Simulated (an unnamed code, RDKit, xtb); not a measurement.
**Isomers of C3H11GeNSi, a sample narrowed down**

A sample of isomers of C3H11GeNSi is drawn. Aim: find which of them has the lowest free energy at 298.15 K, then its properties. The sample is small against all isomers, and the most stable one of this formula need not be in it.

The funnel: GFN2-xTB relaxations, single points with a density functional, relaxations at B3LYP-D3(BJ)/def2-SVP, harmonic vibrations (at GFN2-xTB), and a last energy at a higher level. All values are calculated.

## Step 1: Possible bonding patterns

Isomers were taken from a list of plausible structures; this is a sample, not all of them. That gives 14 candidates.

```csv
label,SMILES,spin
c096,C=[N][GeH2][SiH2]CC,singlet
c125,C=CC[SiH2][NH][GeH3],singlet
c148,C=[CH][Ge@H]([SiH3])[NH]C,singlet
c285,[SiH3][NH][GeH2][CH]1CC1,singlet
c366,[NH2][GeH2]/[CH]=C\C[SiH3],singlet
c452,C=C[N]([GeH3])[SiH2]C,singlet
c664,C/C=[N]\[GeH2][CH2][SiH3],singlet
c712,C=C[SiH2][NH][GeH2][CH3],singlet
c749,C[C@H]1C[SiH2][NH][GeH2]1,singlet
c750,N[SiH2]C1[CH2][GeH2][CH2]1,singlet
c800,C=CC[N]([SiH3])[GeH3],singlet
c806,[GeH3][NH][SiH2]C1CC1,singlet
c902,C[C@H]1C[N]([SiH3])[GeH2]1,singlet
c978,[SiH3]N1C[CH2][GeH2][CH2]1,singlet
```

Candidates are built by distance geometry, with a force field where one applies, in up to four conformers (letters a to d).

## Step 2: Cheap relaxation of all starts

All 48 starts are relaxed the same way. One of them, c902b (taken from a list of plausible isomers, embedded by distance geometry and UFF), in full:

Contents of start.xyz:

```xyz
17
c902b
C      0.150353     1.780423    -3.122426
C      0.263871     0.533935    -2.225951
C      1.139750     0.786134    -0.977629
Ge    -1.269059     0.295026    -1.122842
N      0.089471     0.630615     0.102082
Si     0.442394    -0.862559     1.060551
H     -0.619985     1.589397    -3.887586
H     -0.178955     2.671115    -2.545584
H      1.096637     1.939994    -3.580101
H      0.558276    -0.398199    -2.723934
H      1.963747     0.047736    -0.890108
H      1.577341     1.846702    -0.926568
H     -0.771753    -1.092144     1.950420
H      0.591985    -2.029741     0.148005
H      1.594054    -0.668025     1.892776
H     -2.243054     1.494060    -1.124394
H     -1.757092    -1.146831    -1.045167
```

Run with:

```
xtb start.xyz --gfn 2 --opt
```

Standard output (excerpt; [...] marks lines left out):

```text
* xtb version 6.7.1
[...]
          :  # basis functions                  47          :
[...]
          :  # electrons                        36          :
[...]
          :  Hamiltonian                  GFN2-xTB          :
[...]
          :  net charge                          0          :
          :  unpaired electrons                  0          :
[...]
   *** convergence criteria satisfied after 13 iterations ***
[...]
   *** GEOMETRY OPTIMIZATION CONVERGED AFTER 31 ITERATIONS ***
[...]
   *** convergence criteria satisfied after 3 iterations ***
[...]
         ::                     SUMMARY                     ::
         :::::::::::::::::::::::::::::::::::::::::::::::::::::
         :: total energy             -18.607472578713 Eh    ::
         :: gradient norm              0.000183125380 Eh/a0 ::
         :: HOMO-LUMO gap              4.256773177944 eV    ::
         ::.................................................::
         :: SCC energy               -18.809622170349 Eh    ::
         :: -> isotropic ES            0.022760313989 Eh    ::
         :: -> anisotropic ES          0.004839178446 Eh    ::
         :: -> anisotropic XC          0.009103890125 Eh    ::
         :: -> dispersion             -0.012880583488 Eh    ::
         :: repulsion energy           0.202149591636 Eh    ::
         :: add. restraining           0.000000000000 Eh    ::
         :: total charge               0.000000000000 e     ::
         :::::::::::::::::::::::::::::::::::::::::::::::::::::
[...]
        18        2.0000           -0.3505480              -9.5389 (HOMO)
        19                         -0.1941144              -5.2821 (LUMO)
[...]
     #   Z          covCN         q      C6AA      α(0)
     1   6          3.755    -0.100    22.474     6.760
     2   6          3.770    -0.056    21.621     6.626
     3   6          4.185     0.029    20.003     6.352
     4  32          4.030     0.194   167.589    23.230
     5   7          2.575    -0.362    29.365     8.048
     6  14          3.629     0.476    98.314    19.022
     7   1          0.925     0.038     2.478     2.462
     8   1          0.925     0.042     2.420     2.433
     9   1          0.925     0.038     2.474     2.460
    10   1          0.924     0.030     2.584     2.514
    11   1          0.924     0.006     2.954     2.688
    12   1          0.924     0.008     2.921     2.673
    13   1          0.919    -0.114     6.070     3.853
    14   1          0.916    -0.108     5.851     3.783
[...]
     #   Z sym  total        # sym  WBO       # sym  WBO       # sym  WBO
 ---------------------------------------------------------------------------
     1   6      3.997 --     2      1.024     7      0.983     8      0.981
                             9      0.980
     2   6      3.990 --     1      1.024     3      1.001    10      0.966
                             4      0.817
     3   6      3.986 --     5      1.017     2      1.001    11      0.982
                            12      0.981
     4  32      3.495 --     5      0.997     2      0.817    16      0.807
                            17      0.806
     5   7      3.318 --     6      1.072     3      1.017     4      0.997
     6  14      3.768 --     5      1.072    14      0.888    15      0.887
                            13      0.887
     7   1      0.998 --     1      0.983
     8   1      0.998 --     1      0.981
[...]
molecular dipole:
                 x           y           z       tot (Debye)
 q only:       -0.316       0.177      -0.315
   full:        0.040       0.291      -0.549       1.583
molecular quadrupole (traceless):
[...]
          | TOTAL ENERGY              -18.607472578713 Eh   |
          | GRADIENT NORM               0.000183125380 Eh/α |
          | HOMO-LUMO GAP               4.256773177944 eV   |
           -------------------------------------------------
[...]
```

## Step 3: The minima found

48 of the 48 relaxations converged; 3 ended on a minimum already found. 45 distinct structures remain, the lowest 22 here:

```
label  start                SMILES after     spin  energy (kcal/mol)
c749b  drawn   C[C@H]1C[SiH2][NH][GeH2]1  singlet                0.0
c749a  drawn   C[C@H]1C[SiH2][NH][GeH2]1  singlet                0.1
c978b  drawn  [SiH3]N1C[CH2][GeH2][CH2]1  singlet                3.0
c978a  drawn  [SiH3]N1C[CH2][GeH2][CH2]1  singlet                3.5
c902b  drawn  C[C@H]1C[N]([SiH3])[GeH2]1  singlet                9.8
c285a  drawn    [SiH3][NH][GeH2][CH]1CC1  singlet               13.1
c285b  drawn    [SiH3][NH][GeH2][CH]1CC1  singlet               13.2
c285c  drawn    [SiH3][NH][GeH2][CH]1CC1  singlet               13.5
c285d  drawn    [SiH3][NH][GeH2][CH]1CC1  singlet               13.6
c452d  drawn       C=C[N]([GeH3])[SiH2]C  singlet               13.9
c452a  drawn       C=C[N]([GeH3])[SiH2]C  singlet               14.2
c806c  drawn       [GeH3][NH][SiH2]C1CC1  singlet               14.3
c806a  drawn       [GeH3][NH][SiH2]C1CC1  singlet               14.8
c452c  drawn       C=C[N]([GeH3])[SiH2]C  singlet               14.9
c806b  drawn       [GeH3][NH][SiH2]C1CC1  singlet               15.0
c806d  drawn       [GeH3][NH][SiH2]C1CC1  singlet               15.0
c452b  drawn       C=C[N]([GeH3])[SiH2]C  singlet               15.2
c800b  drawn       C=CC[N]([SiH3])[GeH3]  singlet               16.0
c800a  drawn       C=CC[N]([SiH3])[GeH3]  singlet               16.3
c800c  drawn       C=CC[N]([SiH3])[GeH3]  singlet               17.6
c800d  drawn       C=CC[N]([SiH3])[GeH3]  singlet               17.8
c125c  drawn        C=CC[SiH2][NH][GeH3]  singlet               19.2
```

## Step 4: Screening with a density functional

A choice of the minima (the low ones first, few conformers of a pattern, up to a cap) and the lowest that fell apart get a single point at r2SCAN-D4/def2-SVP on the tight-binding geometry, and one at HF/STO-3G for comparison. The lowest singlets are also tried as triplets at the same geometry (label ending in t). Within 30 kcal/mol but not screened, among others: c285c, c285d, c452c, c806b, c806d, c452b, c800c, c800d, c125a, c712a and 4 more. The first, c749b:

Contents of input.yaml:

```yaml
crystal:
  periodic: [false, false, false]
  atoms:
    - {symbol: C, position_ang: [-1.117560, 2.230325, 1.212124]}
    - {symbol: C, position_ang: [-1.543427, 1.343395, 0.047727]}
    - {symbol: C, position_ang: [-0.363154, 1.048095, -0.881922]}
    - {symbol: Ge, position_ang: [-2.148506, -0.427316, 0.736399]}
    - {symbol: "N", position_ang: [-0.496477, -1.201098, 0.695073]}
    - {symbol: Si, position_ang: [0.730775, -0.325059, -0.145195]}
    - {symbol: H, position_ang: [-1.963613, 2.440415, 1.866448]}
    - {symbol: H, position_ang: [-0.343139, 1.737245, 1.797568]}
    - {symbol: H, position_ang: [-0.719806, 3.178494, 0.850236]}
    - {symbol: H, position_ang: [-2.332049, 1.860158, -0.509077]}
    - {symbol: H, position_ang: [0.189322, 1.966470, -1.085882]}
    - {symbol: H, position_ang: [-0.747931, 0.696449, -1.841949]}
    - {symbol: H, position_ang: [1.746264, 0.200245, 0.779329]}
    - {symbol: H, position_ang: [1.351785, -1.149891, -1.186460]}
    - {symbol: H, position_ang: [-0.299733, -2.096244, 1.105426]}
    - {symbol: H, position_ang: [-2.680021, -0.478751, 2.154803]}
    - {symbol: H, position_ang: [-3.114733, -1.222158, -0.128317]}
basis:
  gaussian: {orbitals: def2-SVP}
total_charge: 0
hamiltonian: {xc: r2scan, dispersion: d4}
scf: {lower_state_search: "off"}
```

Run with:

```
dft run input.yaml --threads 4 --pin off --max-ram 7830MiB --events-out events.jsonl --progress --plain --runs-dir runs
```

Standard output (excerpt; [...] marks lines left out):

```text
Warning: RAYON_NUM_THREADS=4 ignored (pool sized by the plan → 4); use --threads N
Functional definition: r2SCAN
  name "r2SCAN"
[...]
1831 factors; their error is unknown
[...]
mean field -69160.42376507 eV, -2541.5986947475 hartree, gradient 7.9e-6 eV, S^2 0.000000; 0 other end points of the search recorded, 0 dependent functions left out
reference -69160.42377772 eV, -2541.5986952122 hartree; 41, 41 occupied and 120, 120 virtual orbitals, 1831 factors
Total energy: -69160.54708677 eV, -2541.6032267364 hartree
Checks for a lower state left out: stability, starts, cluster_reference, orbital_swaps, neighbouring_geometries, increment
```

It took 2.9 s on 4 threads of Arm Neoverse V1, shared host; peak memory 0.25 GiB.

Relative energies in kcal/mol, each column from its lowest structure that stays in one piece:

```
 label                      SMILES     spin  GFN2-xTB  HF/STO-3G  r2SCAN-D4/def2-SVP
 c749a   C[C@H]1C[SiH2][NH][GeH2]1  singlet       0.1        0.0                 0.0
 c749b   C[C@H]1C[SiH2][NH][GeH2]1  singlet       0.0        1.1                 0.1
 c712b    C=C[SiH2][NH][GeH2][CH3]  singlet      25.6       39.2                19.4
 c452a       C=C[N]([GeH3])[SiH2]C  singlet      14.2       38.5                22.0
 c452d       C=C[N]([GeH3])[SiH2]C  singlet      13.9       39.9                23.0
 c125b        C=CC[SiH2][NH][GeH3]  singlet      19.3       45.3                25.2
 c125c        C=CC[SiH2][NH][GeH3]  singlet      19.2       45.2                25.4
 c806a       [GeH3][NH][SiH2]C1CC1  singlet      14.8       38.4                26.9
 c978a  [SiH3]N1C[CH2][GeH2][CH2]1  singlet       3.5       21.6                27.2
 c978b  [SiH3]N1C[CH2][GeH2][CH2]1  singlet       3.0       24.9                28.5
 c806c       [GeH3][NH][SiH2]C1CC1  singlet      14.3       39.1                28.8
 c285a    [SiH3][NH][GeH2][CH]1CC1  singlet      13.1       43.6                30.1
 c902b  C[C@H]1C[N]([SiH3])[GeH2]1  singlet       9.8       31.7                30.7
 c285b    [SiH3][NH][GeH2][CH]1CC1  singlet      13.2       43.0                30.8
 c800a       C=CC[N]([SiH3])[GeH3]  singlet      16.3       59.4                41.4
 c800b       C=CC[N]([SiH3])[GeH3]  singlet      16.0       59.9                41.4
c712bt    C=C[SiH2][NH][GeH2][CH3]  triplet         –          –               113.6
c749at   C[C@H]1C[SiH2][NH][GeH2]1  triplet         –          –               126.3
```

Measured from c749a, GFN2-xTB misplaces c978b by 26 kcal/mol against r2SCAN-D4/def2-SVP, so minima dropped on its energies alone could hide the lowest isomer.

## Step 5: Third filter: density-functional geometries

3 candidates are relaxed at B3LYP-D3(BJ)/def2-SVP (chosen among the lowest in one piece, one conformer a pattern). The first, c749a:

Contents of input.yaml:

```yaml
basis:
  gaussian: {orbitals: def2-SVP}
crystal:
  periodic: [false, false, false]
  atoms:
    - {symbol: C, position_ang: [0.678770, 2.070059, -2.112802]}
    - {symbol: C, position_ang: [0.197473, 1.372717, -0.846536]}
    - {symbol: C, position_ang: [-0.983857, 2.100385, -0.199231]}
    - {symbol: Ge, position_ang: [-0.379476, -0.519030, -1.083036]}
    - {symbol: N, position_ang: [-1.492082, -0.544723, 0.363235]}
    - {symbol: Si, position_ang: [-1.779503, 0.981897, 1.117509]}
    - {symbol: H, position_ang: [-0.109106, 2.078317, -2.864875]}
    - {symbol: H, position_ang: [1.544110, 1.556910, -2.530712]}
    - {symbol: H, position_ang: [0.959155, 3.101769, -1.900359]}
    - {symbol: H, position_ang: [1.023391, 1.356948, -0.125524]}
    - {symbol: H, position_ang: [-1.727418, 2.316948, -0.969497]}
    - {symbol: H, position_ang: [-0.658594, 3.062422, 0.199013]}
    - {symbol: H, position_ang: [-1.083883, 1.088664, 2.408577]}
    - {symbol: H, position_ang: [-3.217219, 1.225897, 1.264859]}
    - {symbol: H, position_ang: [-1.895093, -1.386122, 0.733664]}
    - {symbol: H, position_ang: [-1.165720, -0.832749, -2.344397]}
    - {symbol: H, position_ang: [0.660437, -1.612445, -0.935126]}
hamiltonian: {xc: {name: B3LYP}, dispersion: d3bj}
scf: {lower_state_search: off}
relax: {f_tol: 0.006}
```

Run with:

```
dft run input.yaml --threads 4 --pin off --max-ram 7830MiB --events-out events.jsonl --progress --plain --runs-dir runs
```

Standard output (excerpt; [...] marks lines left out):

```text
Warning: RAYON_NUM_THREADS=4 ignored (pool sized by the plan → 4); use --threads N
[...]
Functional definition: B3LYP
  name "B3LYP"
[...]
1771 factors; integrals over basis functions are off by at most 5.9e-4 eV
[...]
mean field -69165.95343846 eV, -2541.8019064962 hartree, gradient 1.9e-6 eV, S^2 0.000000; 0 other end points of the search recorded, 0 dependent functions left out
[...]
reference -69165.95375027 eV, -2541.8019179552 hartree; 41, 41 occupied and 120, 120 virtual orbitals, 1771 factors
relax step   1: F+E_penalty+E_count = -69166.78414110 eV  Δ(F+E_penalty+E_count) = +0.000e0 eV  max|allowed force component| = 6.605e-1 eV/Å  Δτ_max = 0.0000 Å  (16 SCF iters, accepted)
[...]
relax step   3: F+E_penalty+E_count = -69166.91239835 eV  Δ(F+E_penalty+E_count) = -8.778e-3 eV  max|allowed force component| = 1.220e-1 eV/Å  Δτ_max = 0.0245 Å  (19 SCF iters, accepted)
[...]
Atom 8 at     0.976171     3.087045    -1.952898 Å, force    -0.000097    -0.000113     0.000017 eV/Å
Atom 9 at     1.042524     1.319002    -0.144730 Å, force    -0.000022     0.000294    -0.000141 eV/Å
Atom 10 at    -1.748540     2.346441    -0.921097 Å, force     0.000011     0.000059     0.000150 eV/Å
Atom 11 at    -0.646946     3.063738     0.260385 Å, force    -0.000183     0.000303    -0.000200 eV/Å
Atom 12 at    -1.145790     1.106828     2.469357 Å, force    -0.000034    -0.000134     0.000071 eV/Å
Atom 13 at    -3.243801     1.304965     1.320112 Å, force     0.000062    -0.000129    -0.000003 eV/Å
Atom 14 at    -1.931198    -1.441419     0.704304 Å, force    -0.000015    -0.000000     0.000187 eV/Å
Atom 15 at    -1.090933    -0.796488    -2.417915 Å, force     0.000064     0.000090    -0.000080 eV/Å
Atom 16 at     0.775961    -1.555758    -0.908017 Å, force     0.000023     0.000234    -0.000189 eV/Å
Dipole moment:     0.083175    -0.017061    -0.079717 e Å
Checks for a lower state left out: stability, starts, cluster_reference, orbital_swaps, neighbouring_geometries, increment
```

Run time: 36 s. Hardware: 4 threads of Arm Neoverse V1, shared host; peak memory 0.48 GiB.

Energy change by step (eV): 0.0000, -0.1195, -0.1283, -0.1297, -0.1302, -0.1304, -0.1305, -0.1305, -0.1305, -0.1305.

After the run. Some bond lengths: C1–C2 1.529 Å, C2–C3 1.547 Å, C2–Ge4 1.988 Å, Ge4–N5 1.855 Å, C3–Si6 1.900 Å, N5–Si6 1.741 Å, C1–H7 1.103 Å, C1–H8 1.103 Å, C1–H9 1.104 Å, C2–H10 1.105 Å, C3–H11 1.106 Å, C3–H12 1.104 Å, Si6–H13 1.500 Å, Si6–H14 1.496 Å, N5–H15 1.014 Å, Ge4–H16 1.551 Å. Some angles: C1–C2–C3 113.5°, C1–C2–Ge4 114.7°, C3–C2–Ge4 106.5°, C2–C3–Si6 110.4°, C2–Ge4–N5 96.7°, Ge4–N5–Si6 114.3°, C3–Si6–N5 99.5°, C1–C2–H10 108.9°, C3–C2–H10 108.4°, Ge4–C2–H10 104.3°.

## Step 6: After refinement

```csv
label,spin,r2SCAN-D4/def2-SVP (kcal/mol),"B3LYP-D3(BJ)/def2-SVP, relaxed (kcal/mol)",time
c749a,singlet,0.0,0.0,36 s
c712b,singlet,19.4,15.0,2 min
c452a,singlet,22.0,18.8,87 s
```

c749a: Some bond lengths: C1–C2 1.529 Å, C2–C3 1.547 Å, C2–Ge4 1.988 Å, Ge4–N5 1.855 Å, C3–Si6 1.900 Å, N5–Si6 1.741 Å, C1–H7 1.103 Å, C1–H8 1.103 Å, C1–H9 1.104 Å, C2–H10 1.105 Å, C3–H11 1.106 Å, C3–H12 1.104 Å, Si6–H13 1.500 Å, Si6–H14 1.496 Å, N5–H15 1.014 Å, Ge4–H16 1.551 Å. Some angles: C1–C2–C3 113.5°, C1–C2–Ge4 114.7°, C3–C2–Ge4 106.5°, C2–C3–Si6 110.4°, C2–Ge4–N5 96.7°, Ge4–N5–Si6 114.3°, C3–Si6–N5 99.5°, C1–C2–H10 108.9°, C3–C2–H10 108.4°, Ge4–C2–H10 104.3°.

c712b: Bond lengths: C1–C2 1.340 Å, C3–Ge4 1.957 Å, Ge4–N5 1.853 Å, C2–Si6 1.878 Å, N5–Si6 1.736 Å, C1–H7 1.096 Å, C1–H8 1.096 Å, C2–H9 1.100 Å, Si6–H10 1.495 Å, Si6–H11 1.496 Å, N5–H12 1.016 Å, Ge4–H13 1.550 Å, Ge4–H14 1.548 Å, C3–H15 1.100 Å, C3–H16 1.100 Å, C3–H17 1.100 Å. Some angles: C1–C2–Si6 123.0°, C3–Ge4–N5 107.2°, Ge4–N5–Si6 128.4°, C2–Si6–N5 112.1°, C1–C2–H9 118.2°, Si6–C2–H9 118.8°, C2–C1–H7 121.2°, C2–C1–H8 122.6°, C3–Ge4–H13 110.8°, C3–Ge4–H14 111.5°.

c452a: Bond lengths: C1–C2 1.344 Å, C2–N5 1.399 Å, Ge4–N5 1.871 Å, C3–Si6 1.880 Å, N5–Si6 1.765 Å, C1–H7 1.093 Å, C1–H8 1.091 Å, C2–H9 1.098 Å, Ge4–H10 1.542 Å, Ge4–H11 1.538 Å, Ge4–H12 1.540 Å, Si6–H13 1.490 Å, Si6–H14 1.492 Å, C3–H15 1.103 Å, C3–H16 1.102 Å, C3–H17 1.102 Å. Some angles: C1–C2–N5 127.9°, C2–N5–Ge4 118.6°, C2–N5–Si6 119.8°, Ge4–N5–Si6 121.3°, C3–Si6–N5 112.4°, C1–C2–H9 118.2°, N5–C2–H9 113.9°, C2–C1–H7 123.2°, C2–C1–H8 119.8°, N5–Ge4–H10 110.0°.

## Step 7: Are they minima? Harmonic frequencies

The lowest few in one piece go on as finalists. In this search the thermal terms come from GFN2-xTB at its own nearest minimum. The first, c749a:

Contents of start.xyz:

```xyz
17
c749a
C      0.670359     2.043707    -2.142516
C      0.197746     1.366871    -0.855038
C     -0.977777     2.101197    -0.167491
Ge    -0.368561    -0.526213    -1.071974
N     -1.539294    -0.569144     0.365793
Si    -1.797494     0.975612     1.125258
H     -0.133089     2.069126    -2.897514
H      1.532046     1.522356    -2.591257
H      0.976171     3.087045    -1.952898
H      1.042524     1.319002    -0.144730
H     -1.748540     2.346441    -0.921097
H     -0.646946     3.063738     0.260385
H     -1.145790     1.106828     2.469357
H     -3.243801     1.304965     1.320112
H     -1.931198    -1.441419     0.704304
H     -1.090933    -0.796488    -2.417915
H      0.775961    -1.555758    -0.908017
```

Run with:

```
xtb start.xyz --gfn 2 --ohess tight
```

Standard output (excerpt; [...] marks lines left out):

```text
* xtb version 6.7.1
[...]
          :  # basis functions                  47          :
[...]
          :  # electrons                        36          :
[...]
          :  Hamiltonian                  GFN2-xTB          :
[...]
          :  net charge                          0          :
          :  unpaired electrons                  0          :
[...]
   *** convergence criteria satisfied after 14 iterations ***
[...]
   *** GEOMETRY OPTIMIZATION CONVERGED AFTER 11 ITERATIONS ***
[...]
   *** convergence criteria satisfied after 3 iterations ***
[...]
         ::                     SUMMARY                     ::
         :::::::::::::::::::::::::::::::::::::::::::::::::::::
         :: total energy             -18.622877756080 Eh    ::
         :: gradient norm              0.000157828024 Eh/a0 ::
         :: HOMO-LUMO gap              5.213772480949 eV    ::
         ::.................................................::
         :: SCC energy               -18.838237168280 Eh    ::
         :: -> isotropic ES            0.025290954982 Eh    ::
         :: -> anisotropic ES          0.005757661013 Eh    ::
         :: -> anisotropic XC          0.006444863772 Eh    ::
         :: -> dispersion             -0.013143886914 Eh    ::
         :: repulsion energy           0.215359412200 Eh    ::
         :: add. restraining           0.000000000000 Eh    ::
         :: total charge               0.000000000000 e     ::
         :::::::::::::::::::::::::::::::::::::::::::::::::::::
[...]
        18        2.0000           -0.3695549             -10.0561 (HOMO)
        19                         -0.1779522              -4.8423 (LUMO)
[...]
molecular dipole:
                 x           y           z       tot (Debye)
 q only:       -0.084      -0.092       0.172
   full:        0.086       0.150       0.031       0.447
molecular quadrupole (traceless):
[...]
          | TOTAL ENERGY              -18.622877756088 Eh   |
          | TOTAL ENTHALPY            -18.485387808606 Eh   |
          | TOTAL FREE ENERGY         -18.529214531835 Eh   |
          | GRADIENT NORM               0.000157959395 Eh/α |
[...]
```

## Step 8: Thermal terms of the finalists

As xtb prints them, at 298.15 K, with its own treatment of low modes:

```csv
label,SMILES,spin,lowest mode (cm⁻¹),zero-point (kcal/mol),G − E (kcal/mol)
c749a,C[C@H]1C[SiH2][NH][GeH2]1,singlet,70,79.9,58.8
c712b,C=C[SiH2][NH][GeH2][CH3],singlet,40,76.9,53.8
c452a,C=C[N]([GeH3])[SiH2]C,singlet,39,76.6,54.2
```

(Part 1 of 2 ends here.)
